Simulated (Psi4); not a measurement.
# MP2/cc-pVDZ run of C2H7BO (SMILES CBOC)

What is the vertical singlet–triplet gap of C2H7BO at MP2/cc-pVDZ? 

The calculation is run with Psi4 1.11.

1 further run of the same task is left out (set aside as unsound or not needed).

### 1 Starting point

The species is C2H7BO (11 atoms), meant as a singlet with charge 0. As SMILES, `CBOC`. Geometry: relaxed at PBE0-D4/def2-TZVP. This is one conformer, not always the lowest.

Bond lengths: C1–B2 1.560 Å, B2–O3 1.348 Å, O3–C4 1.411 Å, C1–H5 1.091 Å, C1–H6 1.096 Å, C1–H7 1.096 Å, B2–H8 1.208 Å, C4–H9 1.092 Å, C4–H10 1.094 Å, C4–H11 1.092 Å. Some angles: C1–B2–O3 119.6°, B2–O3–C4 122.3°, C1–B2–H8 122.0°, O3–B2–H8 118.4°, B2–C1–H5 113.4°, B2–C1–H6 110.3°, B2–C1–H7 110.1°, O3–C4–H9 109.0°, O3–C4–H10 111.4°, O3–C4–H11 109.1°.

### 2 A single-point energy at MP2/cc-pVDZ

The input, c2h7bo.py:

```python
import psi4

psi4.set_memory('1600 MB')
psi4.set_num_threads(1)
psi4.set_output_file('c2h7bo.out', False)

mol = psi4.geometry("""
0 1
C
B 1 1.560248
O 2 1.34773 1 119.59292
C 3 1.410725 2 122.29076 1 179.86667
H 1 1.091374 2 113.37759 3 0.71452
H 1 1.095634 5 108.7612 2 -123.06998
H 1 1.09594 5 108.65502 6 -114.20035
H 2 1.208086 3 118.35836 4 -0.09506
H 4 1.092179 3 109.03134 2 121.13208
H 4 1.093822 9 109.36554 3 122.01601
H 4 1.092094 9 108.58869 10 119.27445
symmetry c1
""")

psi4.set_options({
    'puream': True,
    'e_convergence': 1e-09,
    'd_convergence': 1e-08,
    'scf_type': 'pk',
    'num_frozen_docc': 4,
    'mp2_type': 'conv',
})

e_tot = psi4.energy("mp2/cc-pVDZ", molecule=mol)
print('E =', round(e_tot, 9))
```

On the command line:

```sh
$ python c2h7bo.py
```

c2h7bo.out:

```text
[...]
  Running in c1 symmetry.
[...]
  Nuclear repulsion =  114.537302889006583
[...]
  Multiplicity = 1
[...]
  Nalpha       = 16
  Nbeta        = 16
[...]
    Number of basis functions: 91
[...]
   @RHF iter   1:  -179.29804444152973   -8.82959e-01   4.80029e-03 DIIS/ADIIS
[...]
   @RHF iter  11:  -179.41085864089851   -9.46443e-12   7.40020e-09 DIIS
[...]
    Orbital Energies [Eh]
    ---------------------
    Doubly Occupied:
       1A    -20.566252     2A    -11.284991     3A    -11.192118
       4A     -7.612178     5A     -1.377302     6A     -0.958798
       7A     -0.922093     8A     -0.717741     9A     -0.641387
      10A     -0.632500    11A     -0.581077    12A     -0.537645
      13A     -0.517616    14A     -0.502518    15A     -0.464646
      16A     -0.437564
[...]
  @RHF Final Energy:  -179.41085864089851
   => Energetics <=
    Nuclear Repulsion Energy =            114.5373028890065825
    One-Electron Energy =                -470.0034669938269190
    Two-Electron Energy =                 176.0553054639218260
    Total Energy =                       -179.4108586408985104
[...]
 Multipole Moments:
 ------------------------------------------------------------------------------------
     Multipole            Electronic (a.u.)      Nuclear  (a.u.)        Total (a.u.)
 ------------------------------------------------------------------------------------
 L = 1.  Multiply by 2.5417464519 to convert [e a0] to [Debye]
 Dipole X            :         -0.0082826            0.0105267            0.0022440
 Dipole Y            :         -0.9130172            0.9829380            0.0699207
 Dipole Z            :          0.3171171            0.1444114            0.4615285
 Magnitude           :                                                    0.4668003
[...]
	SCS-MP2 Total Energy (a.u.)        :  -179.97007547058217
	SOS-MP2 Total Energy (a.u.)        :  -179.92699089618742
	SCSN-MP2 Total Energy (a.u.)       :  -179.63834519370280
[...]
	SOS-PI-MP2 Total Energy (a.u.)     :  -180.01301293873556
[...]
	MP2 Total Energy (a.u.)            :  -179.97022257682352
[...]
```

Standard output:

```text
E = -179.970222577
```

It took 5.7 s on 1 thread of Intel Xeon 6975P-C (Granite Rapids), shared host; peak memory 0.47 GiB.

### 3 The triplet, same level

The input, input.json:

```json
{
 "schema_name": "qcschema_input",
 "schema_version": 1,
 "molecule": {
  "schema_name": "qcschema_molecule",
  "schema_version": 2,
  "symbols": ["C", "B", "O", "C", "H", "H", "H", "H", "H", "H", "H"],
  "geometry": [-2.46836026, 2.53544554, -0.68918312, -0.82146395, 0.39060639, 0.48584859, 1.18410239, -0.50474585, -0.80351155, 2.74841768, -2.43717978, 0.15854802, -1.82547544, 3.13127619, -2.55604356, -4.44350201, 1.92997729, -0.82694415, -2.48631266, 4.18498748, 0.56294941, -1.28255712, -0.50682455, 2.53374479, 2.73329987, -4.03078582, -1.15292191, 2.10477696, -3.07288365, 2.01709367, 4.68047367, -1.72758762, 0.30934817],
  "molecular_charge": 0,
  "molecular_multiplicity": 3,
  "fix_symmetry": "c1"
 },
 "driver": "energy",
 "model": {
  "method": "mp2",
  "basis": "cc-pVDZ"
 },
 "keywords": {
  "reference": "uhf",
  "puream": true,
  "e_convergence": 1e-09,
  "d_convergence": 1e-08,
  "scf_type": "pk",
  "num_frozen_docc": 4,
  "mp2_type": "conv",
  "maxiter": 100
 }
}
```

On the command line:

```sh
$ psi4 --qcschema input.json -n 1 --memory 1600MB
```

stdout:

```text
[...]
  Running in c1 symmetry.
[...]
  Nuclear repulsion =  114.537292036454971
[...]
  Multiplicity = 3
[...]
  Nalpha       = 17
  Nbeta        = 15
[...]
    Number of basis functions: 91
[...]
   @UHF iter   1:  -179.03377906148842   -6.18694e-01   4.61758e-03 ADIIS/DIIS
[...]
   @UHF iter  22:  -179.15345963664055   -2.89901e-12   6.30494e-09 DIIS
[...]
   @S^2 Observed:                2.016664777E+00
[...]
    Orbital Energies [Eh]
    ---------------------
    Alpha Occupied:
       1A    -20.550602     2A    -11.284654     3A    -11.251911
       4A     -7.582973     5A     -1.374922     6A     -0.991261
       7A     -0.929302     8A     -0.753142     9A     -0.657817
      10A     -0.643504    11A     -0.624171    12A     -0.571037
      13A     -0.557923    14A     -0.524975    15A     -0.489486
      16A     -0.482777    17A     -0.174032
    Alpha Virtual:
      18A      0.196192    19A      0.200406    20A      0.237723
      21A      0.252547    22A      0.260853    23A      0.267892
      24A      0.286947    25A      0.299032    26A      0.384589
[...]
  @UHF Final Energy:  -179.15345963664055
   => Energetics <=
    Nuclear Repulsion Energy =            114.5372920364549714
    One-Electron Energy =                -469.7029801482743778
    Two-Electron Energy =                 176.0122284751788584
    Total Energy =                       -179.1534596366405481
  UHF NO Occupations:
  HONO-2 :   15  A 1.9949733
  HONO-1 :   16  A 1.0000000
[...]
 Multipole Moments:
 ------------------------------------------------------------------------------------
     Multipole            Electronic (a.u.)      Nuclear  (a.u.)        Total (a.u.)
 ------------------------------------------------------------------------------------
 L = 1.  Multiply by 2.5417464519 to convert [e a0] to [Debye]
 Dipole X            :          0.4258114           -0.4915270           -0.0657156
 Dipole Y            :         -0.0583623           -0.1065177           -0.1648800
 Dipole Z            :         -0.4986591            0.8568474            0.3581883
 Magnitude           :                                                    0.3997534
[...]
	SCS-MP2 Total Energy (a.u.)        :  -179.71020151023137
	SOS-MP2 Total Energy (a.u.)        :  -179.66494361693697
	SCSN-MP2 Total Energy (a.u.)       :  -179.39242131323505
[...]
	SOS-PI-MP2 Total Energy (a.u.)     :  -179.75019094698635
[...]
	MP2 Total Energy (a.u.)            :  -179.71546996677080
[...]
```

The result, in JSON:

```text
{
 "driver": "energy",
 "model": {
  "method": "mp2",
  "basis": "cc-pVDZ"
 },
 "success": true,
 "return_result": -179.7154699667708,
 "properties": {
  "calcinfo_nbasis": 91,
  "calcinfo_nmo": 91,
  "calcinfo_nalpha": 17,
  "calcinfo_nbeta": 15,
  "calcinfo_natom": 11,
  "nuclear_repulsion_energy": 114.53729203645497,
  "return_energy": -179.7154699667708,
  "scf_one_electron_energy": -469.7029801482744,
  "scf_two_electron_energy": 176.01222847517886,
  "scf_dipole_moment": [-0.065715576461852, -0.16487996886328327, 0.3581882823965141],
  "scf_total_energy": -179.15345963664055,
  "scf_iterations": 22,
  "mp2_same_spin_correlation_energy": -0.13577367988323719,
  "mp2_opposite_spin_correlation_energy": -0.4262366502470119,
  "mp2_singles_energy": 0.0,
  "mp2_doubles_energy": -0.562010330130249,
  "mp2_correlation_energy": -0.5620103301302493,
  "mp2_total_energy": -179.7154699667708
 }
}
```

Run time: 7.2 s. Hardware: 1 thread of Intel Xeon 6975P-C (Granite Rapids), shared host; peak memory 0.48 GiB.

### 4 What came out

Level: MP2/cc-pVDZ, 4 core orbitals frozen.

| quantity | value |
| --- | --- |
| singlet: total energy | -179.97022 Eh |
| singlet: HOMO energy (Hartree–Fock orbitals) | -11.91 eV |
| singlet: LUMO energy (Hartree–Fock orbitals) | 4.23 eV |
| singlet: HOMO–LUMO gap (Hartree–Fock orbitals) | 16.13 eV |
| singlet: correlation energy (4 core orbitals frozen) | -559.4 mEh |
| triplet: total energy | -179.71547 Eh |
| triplet: HOMO energy (Hartree–Fock orbitals) (highest over α and β) | -4.74 eV |
| triplet: LUMO energy (Hartree–Fock orbitals) (lowest over α and β) | -2.20 eV |
| triplet: correlation energy (4 core orbitals frozen) | -562.0 mEh |
| triplet: ⟨S²⟩ of the reference determinant | 2.017 |
| vertical energy of the triplet above the singlet | 6.932 eV |

In words: At this shape the triplet lies 6.93 eV (160 kcal/mol) above the singlet.
